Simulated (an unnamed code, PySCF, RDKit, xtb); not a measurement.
# Isomers of C2H11NOSi2, a sample narrowed down, part 3 of 4

Which of a sample of isomers of C2H11NOSi2 is the most stable in the gas at 298.15 K, and what are its properties? The sample is small against all isomers, and the most stable one of this formula need not be in it.

xtb, the unnamed code and PySCF; isolated molecules.

**6. After refinement**

```tsv
label	spin	r2SCAN-D4/def2-SVP (kcal/mol)	PBE0-D3(BJ)/def2-SVP, relaxed (kcal/mol)	time
c454a	singlet	0.0	0.0	2.1 min
c741a	singlet	4.9	7.0	2.2 min
c996c	singlet	9.1	10.7	44 s
c026d	singlet	11.3	12.5	2 min
c385c	singlet	13.3	14.3	2.7 min
```

c454a: Bond lengths: C1–C2 1.519 Å, C2–N3 1.448 Å, N3–Si5 1.718 Å, O4–Si5 1.670 Å, O4–Si6 1.658 Å, C1–H7 1.101 Å, C1–H8 1.102 Å, C1–H9 1.101 Å, C2–H10 1.103 Å, C2–H11 1.107 Å, N3–H12 1.014 Å, Si5–H13 1.490 Å, Si5–H14 1.489 Å, Si6–H15 1.496 Å, Si6–H16 1.490 Å, Si6–H17 1.496 Å. Some angles: C1–C2–N3 112.9°, C2–N3–Si5 126.4°, N3–Si5–O4 113.5°, Si5–O4–Si6 135.7°, C1–C2–H10 109.4°, C1–C2–H11 109.6°, N3–C2–H10 108.0°, N3–C2–H11 111.2°, C2–C1–H7 110.7°, C2–C1–H8 110.9°.

c741a: Bond lengths: C1–N3 1.442 Å, C2–N3 1.442 Å, N3–Si5 1.724 Å, O4–Si5 1.670 Å, O4–Si6 1.657 Å, C1–H7 1.108 Å, C1–H8 1.106 Å, C1–H9 1.100 Å, C2–H10 1.100 Å, C2–H11 1.106 Å, C2–H12 1.108 Å, Si5–H13 1.490 Å, Si5–H14 1.488 Å, Si6–H15 1.496 Å, Si6–H16 1.490 Å, Si6–H17 1.496 Å. Some angles: C1–N3–C2 114.4°, C1–N3–Si5 122.5°, C2–N3–Si5 122.0°, N3–Si5–O4 114.0°, Si5–O4–Si6 137.1°, N3–C1–H7 112.5°, N3–C1–H8 111.1°, N3–C1–H9 110.7°, N3–C2–H10 110.7°, N3–C2–H11 111.1°.

c996c: Bond lengths: C1–C2 1.521 Å, C2–N3 1.468 Å, N3–Si5 1.745 Å, N3–Si6 1.738 Å, O4–Si6 1.670 Å, C1–H7 1.100 Å, C1–H8 1.101 Å, C1–H9 1.101 Å, C2–H10 1.105 Å, C2–H11 1.105 Å, Si5–H12 1.499 Å, Si5–H13 1.491 Å, Si5–H14 1.497 Å, Si6–H15 1.492 Å, Si6–H16 1.487 Å, O4–H17 0.962 Å. Some angles: C1–C2–N3 113.5°, C2–N3–Si5 117.0°, C2–N3–Si6 117.4°, Si5–N3–Si6 125.5°, N3–Si6–O4 113.7°, C1–C2–H10 109.5°, C1–C2–H11 109.9°, N3–C2–H10 109.0°, N3–C2–H11 109.3°, C2–C1–H7 110.2°.

c026d: Bond lengths: C1–C2 1.510 Å, C2–O4 1.408 Å, N3–Si5 1.736 Å, O4–Si5 1.664 Å, N3–Si6 1.743 Å, C1–H7 1.100 Å, C1–H8 1.100 Å, C1–H9 1.100 Å, C2–H10 1.108 Å, C2–H11 1.108 Å, Si5–H12 1.495 Å, Si5–H13 1.484 Å, N3–H14 1.016 Å, Si6–H15 1.495 Å, Si6–H16 1.498 Å, Si6–H17 1.492 Å. Some angles: C1–C2–O4 109.6°, C2–O4–Si5 123.7°, N3–Si5–O4 113.0°, Si5–N3–Si6 127.3°, C1–C2–H10 110.0°, C1–C2–H11 110.1°, O4–C2–H10 110.3°, O4–C2–H11 110.1°, C2–C1–H7 110.4°, C2–C1–H8 110.4°.

**7. Are they minima? Harmonic frequencies**

The lowest few in one piece go on as finalists (c026d, c385c drop out). In this search the thermal terms come from GFN2-xTB at its own nearest minimum. The first, c454a:

File start.xyz:

```xyz
17
c454a
C     -0.604617    -2.493377     0.966596
C     -0.162180    -1.177622     0.349205
N      1.088123    -1.285196    -0.372586
O      2.374191     1.194346    -0.845383
Si     2.486030    -0.314514    -0.138992
Si     1.391202     1.906533    -1.974963
H      0.155327    -2.868515     1.668709
H     -0.752733    -3.262171     0.190653
H     -1.556690    -2.379892     1.507802
H     -0.033205    -0.423954     1.144816
H     -0.967462    -0.783796    -0.300915
H      1.072000    -1.951782    -1.136871
H      3.629992    -1.039165    -0.759807
H      2.680417    -0.071397     1.316677
H     -0.027817     1.940420    -1.502290
H      1.864953     3.301877    -2.194715
H      1.435578     1.165600    -3.274316
```

Run with:

```bash
xtb start.xyz --gfn 2 --ohess tight
```

Output, cut to the lines that bear on the results:

```text
[...]
         ::                     SUMMARY                     ::
         :::::::::::::::::::::::::::::::::::::::::::::::::::::
         :: total energy             -20.475799185876 Eh    ::
         :: gradient norm              0.000155379571 Eh/a0 ::
         :: HOMO-LUMO gap              4.976772673747 eV    ::
         ::.................................................::
         :: SCC energy               -20.696182766571 Eh    ::
         :: -> isotropic ES            0.058146280775 Eh    ::
         :: -> anisotropic ES          0.005713823315 Eh    ::
         :: -> anisotropic XC          0.005728329725 Eh    ::
         :: -> dispersion             -0.012003930490 Eh    ::
         :: repulsion energy           0.220383580695 Eh    ::
         :: add. restraining           0.000000000000 Eh    ::
         :: total charge               0.000000000000 e     ::
         :::::::::::::::::::::::::::::::::::::::::::::::::::::
[...]
          | TOTAL ENERGY              -20.475799185877 Eh   |
          | TOTAL ENTHALPY            -20.338094889539 Eh   |
          | TOTAL FREE ENERGY         -20.385569591550 Eh   |
          | GRADIENT NORM               0.000155353126 Eh/α |
[...]
```

**8. Zero-point energy and free-energy terms**

As xtb prints them, at 298.15 K, with its own treatment of low modes:

```tsv
label	SMILES	spin	lowest mode (cm⁻¹)	zero-point (kcal/mol)	G − E (kcal/mol)
c454a	CCN[SiH2]O[SiH3]	singlet	33	79.3	56.6
c741a	CN(C)[SiH2]O[SiH3]	singlet	16	78.6	55.6
c996c	CCN([SiH3])[SiH2]O	singlet	17	78.8	56.6
```

**9. The final energy**

Each finalist gets a single point at CCSD(T)/def2-SVP + MP2/def2-TZVPP - MP2/def2-SVP.

c454a, CCSD(T)/def2-SVP:

File input.yaml:

```yaml
crystal:
  periodic: [false, false, false]
  atoms:
    - {symbol: C, position_ang: [-0.604617, -2.493377, 0.966596]}
    - {symbol: C, position_ang: [-0.162180, -1.177622, 0.349205]}
    - {symbol: N, position_ang: [1.088123, -1.285196, -0.372586]}
    - {symbol: O, position_ang: [2.374191, 1.194346, -0.845383]}
    - {symbol: Si, position_ang: [2.486030, -0.314514, -0.138992]}
    - {symbol: Si, position_ang: [1.391202, 1.906533, -1.974963]}
    - {symbol: H, position_ang: [0.155327, -2.868515, 1.668709]}
    - {symbol: H, position_ang: [-0.752733, -3.262171, 0.190653]}
    - {symbol: H, position_ang: [-1.556690, -2.379892, 1.507802]}
    - {symbol: H, position_ang: [-0.033205, -0.423954, 1.144816]}
    - {symbol: H, position_ang: [-0.967462, -0.783796, -0.300915]}
    - {symbol: H, position_ang: [1.072000, -1.951782, -1.136871]}
    - {symbol: H, position_ang: [3.629992, -1.039165, -0.759807]}
    - {symbol: H, position_ang: [2.680417, -0.071397, 1.316677]}
    - {symbol: H, position_ang: [-0.027817, 1.940420, -1.502290]}
    - {symbol: H, position_ang: [1.864953, 3.301877, -2.194715]}
    - {symbol: H, position_ang: [1.435578, 1.165600, -3.274316]}
basis:
  gaussian:
    orbitals: def2-SVP
correlation:
  method: ccsd_t
  frozen_orbitals: {"N": 1, C: 1, Si: 5, H: 0, O: 1}
```

Run with:

```bash
dft run input.yaml --threads 4 --pin off --max-ram 7830MiB --events-out events.jsonl --progress --plain --runs-dir runs
```

Output, cut to the lines that bear on the results:

```text
Warning: RAYON_NUM_THREADS=4 ignored (pool sized by the plan → 4); use --threads N
Functional definition: HF
  name "HF"
[...]
1463 factors; integrals over basis functions are off by at most 1.2e-3 eV
[...]
mean field -21472.15705888 eV, -789.0872175631 hartree, gradient 2.9e-6 eV, S^2 0.000000; 0 other end points of the search recorded, 0 dependent functions left out
14 core orbitals not correlated: weight in the atoms' cores, before any rotation towards them, 1.000 or more for the frozen orbitals, at most 0.000 for the correlated occupied ones
reference -21472.15705888 eV, -789.0872175631 hartree; 19, 19 occupied and 114, 114 virtual orbitals, 1463 factors
second order -22.84187994 eV of doubles, -0.00000000 eV of singles
cycle   1  -24.10793945 eV  change    -1.3e0 eV  update   1.1e-1
[...]
cycle   9  -24.92975114 eV  change   -1.0e-5 eV  update   1.7e-5
perturbative correction -0.64241211 eV, -0.0236082097 hartree
Total energy: -21497.72922213 eV, -790.0269772291 hartree
```

Run time: 28 s. Hardware: 4 threads of Arm Neoverse V1, shared host; peak memory 1.2 GiB.

**10. c454a at MP2/def2-TZVPP**

Edit input.yaml of step 9 so:

```diff
@@ -1 +1,4 @@
+basis:
+  gaussian:
+    orbitals: def2-TZVPP
 crystal:
@@ -5,3 +8,3 @@
     - {symbol: C, position_ang: [-0.162180, -1.177622, 0.349205]}
-    - {symbol: N, position_ang: [1.088123, -1.285196, -0.372586]}
+    - {symbol: "N", position_ang: [1.088123, -1.285196, -0.372586]}
     - {symbol: O, position_ang: [2.374191, 1.194346, -0.845383]}
@@ -20,7 +23,4 @@
     - {symbol: H, position_ang: [1.435578, 1.165600, -3.274316]}
-basis:
-  gaussian:
-    orbitals: def2-SVP
 correlation:
-  method: ccsd_t
+  method: mp2
   frozen_orbitals: {"N": 1, C: 1, Si: 5, H: 0, O: 1}
```

Run with:

```bash
dft run input.yaml --threads 4 --pin off --max-ram 7830MiB --events-out events.jsonl --progress --plain --runs-dir runs
```

Output, cut to the lines that bear on the results:

```text
Warning: RAYON_NUM_THREADS=4 ignored (pool sized by the plan → 4); use --threads N
[... 2 set-up lines as earlier in the session ...]
[...]
2087 factors; integrals over basis functions are off by at most 1.0e-3 eV
[...]
mean field -21484.76081428 eV, -789.5503970307 hartree, gradient 3.2e-6 eV, S^2 0.000000; 0 other end points of the search recorded, 0 dependent functions left out
14 core orbitals not correlated: weight in the atoms' cores, before any rotation towards them, 1.000 or more for the frozen orbitals, at most 0.000 for the correlated occupied ones
reference -21484.76081428 eV, -789.5503970307 hartree; 19, 19 occupied and 329, 329 virtual orbitals, 2087 factors
second order -28.55954129 eV of doubles, -0.00000000 eV of singles
Total energy: -21513.32035557 eV, -790.5999408149 hartree
```

Run time: 9.3 s. Hardware: 4 threads of Arm Neoverse V1, shared host; peak memory 1.3 GiB.

**11. c741a at CCSD(T)/def2-SVP**

File input.yaml:

```yaml
crystal:
  periodic: [false, false, false]
  atoms:
    - symbol: C
      position_ang: [-1.698035, 0.541204, 0.450317]
    - symbol: C
      position_ang: [-0.696876, -1.571378, -0.191267]
    - symbol: N
      position_ang: [-0.512458, -0.278746, 0.420720]
    - symbol: O
      position_ang: [1.840955, 1.026199, -0.506915]
    - symbol: Si
      position_ang: [1.052030, 0.340177, 0.795694]
    - symbol: Si
      position_ang: [1.434482, 1.601107, -2.007385]
    - symbol: H
      position_ang: [-2.069792, 0.786993, -0.564444]
    - symbol: H
      position_ang: [-2.521504, 0.032449, 0.985924]
    - symbol: H
      position_ang: [-1.501383, 1.490184, 0.971490]
    - symbol: H
      position_ang: [0.229289, -2.163213, -0.136097]
    - symbol: H
      position_ang: [-1.489587, -2.146475, 0.323172]
    - symbol: H
      position_ang: [-0.983302, -1.497891, -1.259079]
    - symbol: H
      position_ang: [0.877168, 1.399237, 1.828558]
    - symbol: H
      position_ang: [1.907009, -0.786390, 1.256968]
    - symbol: H
      position_ang: [0.788436, 0.530035, -2.828581]
    - symbol: H
      position_ang: [2.675668, 2.060670, -2.691193]
    - symbol: H
      position_ang: [0.479241, 2.747864, -1.898631]
basis:
  gaussian:
    orbitals: def2-SVP
correlation:
  method: ccsd_t
  frozen_orbitals: {"N": 1, C: 1, Si: 5, H: 0, O: 1}
```

Run with:

```bash
dft run input.yaml --threads 4 --pin off --max-ram 7830MiB --events-out events.jsonl --progress --plain --runs-dir runs
```

Output, cut to the lines that bear on the results:

```text
Warning: RAYON_NUM_THREADS=4 ignored (pool sized by the plan → 4); use --threads N
[... 2 set-up lines as earlier in the session ...]
[...]
1462 factors; integrals over basis functions are off by at most 1.4e-3 eV
[...]
mean field -21471.80931010 eV, -789.0744380310 hartree, gradient 8.7e-7 eV, S^2 0.000000; 0 other end points of the search recorded, 0 dependent functions left out
14 core orbitals not correlated: weight in the atoms' cores, before any rotation towards them, 1.000 or more for the frozen orbitals, at most 0.000 for the correlated occupied ones
reference -21471.80931010 eV, -789.0744380310 hartree; 19, 19 occupied and 114, 114 virtual orbitals, 1462 factors
second order -22.86285339 eV of doubles, -0.00000000 eV of singles
cycle   1  -24.11365211 eV  change    -1.3e0 eV  update   1.1e-1
[...]
cycle   9  -24.95915280 eV  change   -1.4e-5 eV  update   2.0e-5
perturbative correction -0.65311509 eV, -0.0240015369 hartree
Total energy: -21497.42157798 eV, -790.0156715152 hartree
```

Wall time 28 s (4 threads of Arm Neoverse V1, shared host); peak memory 1.2 GiB.

**12. Putting it together**

Energies in kcal/mol from c454a; G adds the thermal terms to the CCSD(T)/def2-SVP + MP2/def2-TZVPP - MP2/def2-SVP energy. The columns left of the relaxed level are at the tight-binding geometries.

```tsv
label	SMILES	spin	GFN2-xTB	HF/STO-3G	r2SCAN-D4/def2-SVP	PBE0-D3(BJ)/def2-SVP	HF/def2-SVP	MP2/def2-SVP	CCSD(T)/def2-SVP + MP2/def2-TZVPP - MP2/def2-SVP	G	share at equilibrium	T1
c454a	CCN[SiH2]O[SiH3]	singlet	0.0	0.0	0.0	0.0	0.0	0.0	0.0	0.0	100.0 %	0.011
c741a	CN(C)[SiH2]O[SiH3]	singlet	2.3	2.1	4.9	7.0	8.0	7.5	7.8	6.8	< 0.1 %	0.011
c996c	CCN([SiH3])[SiH2]O	singlet	21.4	1.9	9.1	10.7	16.1	11.1	11.6	11.7	< 0.1 %	0.011
```

Lowest found: c454a, `CCN[SiH2]O[SiH3]`, a singlet. Bond lengths: C1–C2 1.519 Å, C2–N3 1.448 Å, N3–Si5 1.718 Å, O4–Si5 1.670 Å, O4–Si6 1.658 Å, C1–H7 1.101 Å, C1–H8 1.102 Å, C1–H9 1.101 Å, C2–H10 1.103 Å, C2–H11 1.107 Å, N3–H12 1.014 Å, Si5–H13 1.490 Å, Si5–H14 1.489 Å, Si6–H15 1.496 Å, Si6–H16 1.490 Å, Si6–H17 1.496 Å. Some angles: C1–C2–N3 112.9°, C2–N3–Si5 126.4°, N3–Si5–O4 113.5°, Si5–O4–Si6 135.7°, C1–C2–H10 109.4°, C1–C2–H11 109.6°, N3–C2–H10 108.0°, N3–C2–H11 111.2°, C2–C1–H7 110.7°, C2–C1–H8 110.9°.

```xyz
17

C    -0.6046   -2.4934    0.9666
C    -0.1622   -1.1776    0.3492
N     1.0881   -1.2852   -0.3726
O     2.3742    1.1943   -0.8454
Si    2.4860   -0.3145   -0.1390
Si    1.3912    1.9065   -1.9750
H     0.1553   -2.8685    1.6687
H    -0.7527   -3.2622    0.1907
H    -1.5567   -2.3799    1.5078
H    -0.0332   -0.4240    1.1448
H    -0.9675   -0.7838   -0.3009
H     1.0720   -1.9518   -1.1369
H     3.6300   -1.0392   -0.7598
H     2.6804   -0.0714    1.3167
H    -0.0278    1.9404   -1.5023
H     1.8650    3.3019   -2.1947
H     1.4356    1.1656   -3.2743
```

**13. Density, orbitals and dipole (PBE0/def2-SVPD)**

File input.yaml:

```yaml
crystal:
  periodic: [false, false, false]
  atoms:
    - {symbol: C, position_ang: [-0.604617, -2.493377, 0.966596]}
    - {symbol: C, position_ang: [-0.162180, -1.177622, 0.349205]}
    - {symbol: "N", position_ang: [1.088123, -1.285196, -0.372586]}
    - {symbol: O, position_ang: [2.374191, 1.194346, -0.845383]}
    - {symbol: Si, position_ang: [2.486030, -0.314514, -0.138992]}
    - {symbol: Si, position_ang: [1.391202, 1.906533, -1.974963]}
    - {symbol: H, position_ang: [0.155327, -2.868515, 1.668709]}
    - {symbol: H, position_ang: [-0.752733, -3.262171, 0.190653]}
    - {symbol: H, position_ang: [-1.556690, -2.379892, 1.507802]}
    - {symbol: H, position_ang: [-0.033205, -0.423954, 1.144816]}
    - {symbol: H, position_ang: [-0.967462, -0.783796, -0.300915]}
    - {symbol: H, position_ang: [1.072000, -1.951782, -1.136871]}
    - {symbol: H, position_ang: [3.629992, -1.039165, -0.759807]}
    - {symbol: H, position_ang: [2.680417, -0.071397, 1.316677]}
    - {symbol: H, position_ang: [-0.027817, 1.940420, -1.502290]}
    - {symbol: H, position_ang: [1.864953, 3.301877, -2.194715]}
    - {symbol: H, position_ang: [1.435578, 1.165600, -3.274316]}
basis:
  gaussian: {orbitals: def2-SVPD}
hamiltonian: {xc: {name: PBE0}}
output: {forces: true, orbitals: {seedname: orbitals}}
```

Run with:

```bash
dft run input.yaml --threads 4 --pin off --max-ram 7830MiB --events-out events.jsonl --progress --plain --runs-dir runs
```

Output, cut to the lines that bear on the results:

```text
Warning: RAYON_NUM_THREADS=4 ignored (pool sized by the plan → 4); use --threads N
[... 2 set-up lines as earlier in the session ...]
[...]
1892 factors; their error is unknown
[...]
mean field -21526.21640020 eV, -791.0738617139 hartree, gradient 6.6e-5 eV, S^2 0.000000; 0 other end points of the search recorded, 0 dependent functions left out
[...]
reference -21526.21644641 eV, -791.0738634121 hartree; 33, 33 occupied and 186, 186 virtual orbitals, 1892 factors
[...]
Atom 12 at     3.629992    -1.039165    -0.759807 Å, force    -0.005439     0.021252    -0.008119 eV/Å
Atom 13 at     2.680417    -0.071397     1.316677 Å, force    -0.012114     0.022854    -0.003148 eV/Å
Atom 14 at    -0.027817     1.940420    -1.502290 Å, force     0.030727    -0.013344     0.013012 eV/Å
Atom 15 at     1.864953     3.301877    -2.194715 Å, force     0.024293    -0.007504     0.021733 eV/Å
Atom 16 at     1.435578     1.165600    -3.274316 Å, force     0.016631    -0.007680     0.034827 eV/Å
Dipole moment:    -0.266826    -0.260137    -0.026408 e Å
```

Wall time 6.6 s (4 threads of Arm Neoverse V1, shared host); peak memory 0.75 GiB.

(Part 3 of 4 ends here.)
